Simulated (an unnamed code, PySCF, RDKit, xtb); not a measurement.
# CH9GeN3O: which of the isomers drawn lies lowest?, part 3 of 3

Which of a sample of isomers of CH9GeN3O is the most stable in the gas at 298.15 K, and what are its properties? The sample is small against all isomers, and the most stable one of this formula need not be in it. One structure proposed beforehand is put among the starts (marked given), to see whether the search confirms or beats it.

xtb, the unnamed code and PySCF; isolated molecules.

## (15) NMR shieldings (GIAO PBE0/pcSseg-1)

An in-house driver calls PySCF's response routines at GIAO PBE0/pcSseg-1; it has no typed input.

Output:

```text
coarse grid: 55384 points
cycle   1  E = -2359.0421408128  dE = -1.319e-01  |g| = 1.255e+00  |ddm| = 3.565e+00
cycle   2  E = -2358.8264385474  dE =  2.157e-01  |g| = 1.650e+00  |ddm| = 1.687e+00
cycle   3  E = -2359.2379766636  dE = -4.115e-01  |g| = 1.943e-01  |ddm| = 1.156e+00
cycle   4  E = -2359.2435007404  dE = -5.524e-03  |g| = 8.823e-02  |ddm| = 1.725e-01
cycle   5  E = -2359.2448142555  dE = -1.314e-03  |g| = 1.346e-02  |ddm| = 6.141e-02
cycle   6  E = -2359.2448499564  dE = -3.570e-05  |g| = 3.289e-03  |ddm| = 1.122e-02
cycle   7  E = -2359.2448516835  dE = -1.727e-06  |g| = 1.191e-03  |ddm| = 2.604e-03
final grid: 116784 points
cycle   8  E = -2359.2448291055  dE =  2.668e-07  |g| = 1.736e-03  |ddm| = 2.511e-03
cycle   9  E = -2359.2448283309  dE =  7.746e-07  |g| = 2.622e-03  |ddm| = 2.930e-03
cycle  10  E = -2359.2448297179  dE = -1.387e-06  |g| = 9.271e-05  |ddm| = 1.752e-03
cycle  11  E = -2359.2448297199  dE = -1.980e-09  |g| = 2.186e-05  |ddm| = 9.262e-05
cycle  12  E = -2359.2448297199  dE = -6.639e-11  |g| = 2.668e-06  |ddm| = 1.221e-05
converged SCF energy = -2359.2448297199

GIAO shielding tensors (ppm)
atom      isotropic    diamagn.    paramagn.     s11        s22        s33       span
  0 C      153.341     241.851     -88.511    128.834    144.552    186.636     57.801
  1 Ge    1277.096    2757.924   -1480.828   1214.757   1257.601   1358.930    144.173
  2 N      233.275     328.914     -95.639    194.671    230.814    274.340     79.669
  3 N      248.408     319.474     -71.065    208.967    260.904    275.354     66.387
  4 N      245.986     319.922     -73.936    203.593    260.473    273.892     70.299
  5 O      294.986     396.326    -101.340    273.170    295.892    315.895     42.725
  6 H       28.536      29.256      -0.720     22.890     26.078     36.639     13.750
  7 H       28.360      29.248      -0.889     22.867     28.327     33.885     11.018
  8 H       28.620      26.433       2.188     23.247     26.021     36.594     13.347
  9 H       31.190      34.813      -3.623     21.130     30.170     42.268     21.137
 10 H       31.015      31.623      -0.608     22.745     27.022     43.279     20.533
 11 H       31.550      29.775       1.775     23.790     26.945     43.913     20.123
 12 H       31.448      30.311       1.137     23.635     27.312     43.397     19.762
 13 H       31.407      30.944       0.463     23.764     26.984     43.473     19.709
 14 H       30.702      34.587      -3.885     21.787     25.771     44.548     22.761
```

Isotropic shieldings (absolute, not shifts):

```csv
atoms,shielding (ppm)
C1,153.3
Ge2,1277.1
N3,233.3
N4,248.4
N5,246.0
O6,295.0
H7,28.54
H8,28.36
H9,28.62
H10,31.19
H11,31.02
H12,31.55
H13,31.45
H14,31.41
H15,30.70
```

## (16) The cation at the same geometry (PBE0/def2-SVPD)

input.yaml

```yaml
crystal:
  periodic: [false, false, false]
  atoms:
    - symbol: C
      position_ang: [-2.499493, -0.230556, 1.075828]
    - symbol: Ge
      position_ang: [-0.502677, 0.470326, -0.879675]
    - symbol: "N"
      position_ang: [-1.815074, -0.539521, -0.154896]
    - symbol: "N"
      position_ang: [-0.083619, -0.319652, -2.462344]
    - symbol: "N"
      position_ang: [-1.134472, 2.180429, -0.744997]
    - symbol: O
      position_ang: [1.095448, 0.498028, -0.092345]
    - symbol: H
      position_ang: [-2.036610, -0.677380, 1.978174]
    - symbol: H
      position_ang: [-2.510357, 0.860212, 1.223961]
    - symbol: H
      position_ang: [-3.552921, -0.562382, 1.050597]
    - symbol: H
      position_ang: [-1.738376, -1.529438, -0.361549]
    - symbol: H
      position_ang: [0.874897, -0.158222, -2.757082]
    - symbol: H
      position_ang: [-0.715709, -0.140382, -3.235574]
    - symbol: H
      position_ang: [-2.067734, 2.332679, -1.115948]
    - symbol: H
      position_ang: [-0.511047, 2.906903, -1.083440]
    - symbol: H
      position_ang: [1.062146, 0.930987, 0.766586]
basis:
  gaussian: {orbitals: def2-SVPD}
total_charge: 1
magnetization: {spin_polarized: true, initial_magnetization: 1}
hamiltonian: {xc: {name: PBE0}}
```

Launch:

```
$ dft run input.yaml --threads 2 --pin off --max-ram 6090MiB --events-out events.jsonl --progress --plain --runs-dir runs
```

Output, shortened:

```text
Warning: RAYON_NUM_THREADS=2 ignored (pool sized by the plan → 2); use --threads N
[... 2 set-up lines as earlier in the session ...]
[...]
1899 factors; their error is unknown
[...]
mean field -64184.52835319 eV, -2358.7379111437 hartree, gradient 2.0e-5 eV, S^2 0.759040; 3 other end points of the search recorded, 0 dependent functions left out
reference -64184.52839289 eV, -2358.7379126029 hartree; 38, 37 occupied and 175, 176 virtual orbitals, 1899 factors
Total energy: -64184.52839289 eV, -2358.7379126029 hartree
```

It took 55 s on 2 threads of Arm Neoverse V2, shared host; peak memory 1.5 GiB.

Difference from the parent: 8.68 eV.

## (17) The anion at the same geometry (PBE0/def2-SVPD)

input.yaml

```yaml
basis:
  gaussian: {orbitals: def2-SVPD}
crystal:
  periodic: [false, false, false]
  atoms:
    - {symbol: C, position_ang: [-2.499493, -0.230556, 1.075828]}
    - {symbol: Ge, position_ang: [-0.502677, 0.470326, -0.879675]}
    - {symbol: N, position_ang: [-1.815074, -0.539521, -0.154896]}
    - {symbol: N, position_ang: [-0.083619, -0.319652, -2.462344]}
    - {symbol: "N", position_ang: [-1.134472, 2.180429, -0.744997]}
    - {symbol: O, position_ang: [1.095448, 0.498028, -0.092345]}
    - {symbol: H, position_ang: [-2.036610, -0.677380, 1.978174]}
    - {symbol: H, position_ang: [-2.510357, 0.860212, 1.223961]}
    - {symbol: H, position_ang: [-3.552921, -0.562382, 1.050597]}
    - {symbol: H, position_ang: [-1.738376, -1.529438, -0.361549]}
    - {symbol: H, position_ang: [0.874897, -0.158222, -2.757082]}
    - {symbol: H, position_ang: [-0.715709, -0.140382, -3.235574]}
    - {symbol: H, position_ang: [-2.067734, 2.332679, -1.115948]}
    - {symbol: H, position_ang: [-0.511047, 2.906903, -1.083440]}
    - {symbol: H, position_ang: [1.062146, 0.930987, 0.766586]}
total_charge: -1
magnetization: {spin_polarized: true, initial_magnetization: 1}
hamiltonian: {xc: pbe0}
scf: {lower_state_search: "off"}
```

Launch:

```
$ dft run input.yaml --threads 2 --pin off --max-ram 6090MiB --events-out events.jsonl --progress --plain --runs-dir runs
```

Output, shortened:

```text
Warning: RAYON_NUM_THREADS=2 ignored (pool sized by the plan → 2); use --threads N
[... 2 set-up lines as earlier in the session ...]
[...]
1899 factors; their error is unknown
[...]
mean field -64192.07963823 eV, -2359.0154157505 hartree, gradient 3.3e-6 eV, S^2 0.750541; 0 other end points of the search recorded, 0 dependent functions left out
reference -64192.07968596 eV, -2359.0154175046 hartree; 39, 38 occupied and 174, 175 virtual orbitals, 1899 factors
Total energy: -64192.07968596 eV, -2359.0154175046 hartree
Checks for a lower state left out: stability, starts, cluster_reference, orbital_swaps, neighbouring_geometries, increment
```

Run time: 11 s. Hardware: 2 threads of Arm Neoverse V2, shared host; peak memory 0.88 GiB.

Parent less the species with the added electron: -1.13 eV. In this basis the extra electron isn't bound at this geometry, so the number hangs on the basis; a diffuse state bound by the dipole can't be described by it.

## (18) The triplet at the same geometry (PBE0/def2-SVPD)

Changes to input.yaml since step 17:

```diff
@@ -1,3 +1 @@
-basis:
-  gaussian: {orbitals: def2-SVPD}
 crystal:
@@ -7,5 +5,5 @@
     - {symbol: Ge, position_ang: [-0.502677, 0.470326, -0.879675]}
-    - {symbol: N, position_ang: [-1.815074, -0.539521, -0.154896]}
+    - {symbol: "N", position_ang: [-1.815074, -0.539521, -0.154896]}
     - {symbol: N, position_ang: [-0.083619, -0.319652, -2.462344]}
-    - {symbol: "N", position_ang: [-1.134472, 2.180429, -0.744997]}
+    - {symbol: N, position_ang: [-1.134472, 2.180429, -0.744997]}
     - {symbol: O, position_ang: [1.095448, 0.498028, -0.092345]}
@@ -20,5 +18,5 @@
     - {symbol: H, position_ang: [1.062146, 0.930987, 0.766586]}
-total_charge: -1
-magnetization: {spin_polarized: true, initial_magnetization: 1}
-hamiltonian: {xc: pbe0}
-scf: {lower_state_search: "off"}
+basis:
+  gaussian: {orbitals: def2-SVPD}
+magnetization: {spin_polarized: true, initial_magnetization: 2}
+hamiltonian: {xc: {name: PBE0}}
```

Launch:

```
$ dft run input.yaml --threads 2 --pin off --max-ram 6090MiB --events-out events.jsonl --progress --plain --runs-dir runs
```

Output, shortened:

```text
Warning: RAYON_NUM_THREADS=2 ignored (pool sized by the plan → 2); use --threads N
[... 2 set-up lines as earlier in the session ...]
[...]
1899 factors; their error is unknown
[...]
mean field -64187.66661288 eV, -2358.8532400604 hartree, gradient 6.8e-6 eV, S^2 2.005864; 7 other end points of the search recorded, 0 dependent functions left out
reference -64187.66666784 eV, -2358.8532420799 hartree; 39, 37 occupied and 174, 176 virtual orbitals, 1899 factors
Total energy: -64187.66666784 eV, -2358.8532420799 hartree
```

Wall time 40 s (2 threads of Arm Neoverse V2, shared host); peak memory 1.1 GiB.

It lies 5.54 eV above the singlet.

## (19) What came out

This closing draws on all 3 parts.

| quantity | value |
| --- | --- |
| lowest structure found | C[NH][Ge]([NH2])([NH2])[OH], singlet |
| next finalist | C[NH][Ge]([NH2])([NH2])[OH], singlet, 0.3 kcal/mol higher in G |
| share at equilibrium, among the finalists | 60.8 % |
| funnel | 77 starts, 77 minima at GFN2-xTB from these starts (79 with those found later), 12 screening runs, 4 relaxed, 4 ranked |
| dipole moment (PBE0/def2-SVPD) | 1.83 D |
| HOMO energy (PBE0/def2-SVPD) | -6.70 eV |
| LUMO energy (PBE0/def2-SVPD) | -0.02 eV |
| HOMO–LUMO gap (PBE0/def2-SVPD) | 6.68 eV |
| lowest excitation (TD-CAM-B3LYP/def2-SVPD) | 5.90 eV (f = 0.015) |
| strongest of the states computed, same level | 6.18 eV (f = 0.064) |
| lowest triplet excitation, same level, Tamm-Dancoff | 5.66 eV |
| vertical ionisation energy | 8.68 eV |
| vertical electron affinity | -1.13 eV (unbound: the value depends on the basis) |
| vertical triplet less singlet | +5.54 eV |

In words: The lowest structure found is `C[NH][Ge]([NH2])([NH2])[OH]`. The next finalist is drawn with the same bonds. At 0.3 kcal/mol the two aren't resolved. GFN2-xTB, r2SCAN-D4/def2-SVP, PBE0-D4/def2-SVP, HF/def2-SVP and MP2/def2-SVP already put its bonding pattern lowest among the structures in one piece; HF/STO-3G favours the singlet C[O][Ge]([NH2])([NH2])[NH2]. 11 minima inside the window were never screened. The search beats the structure proposed beforehand. The search is not exhaustive (a finite list of starts, one conformer a finalist), so a lower isomer can't be ruled out.
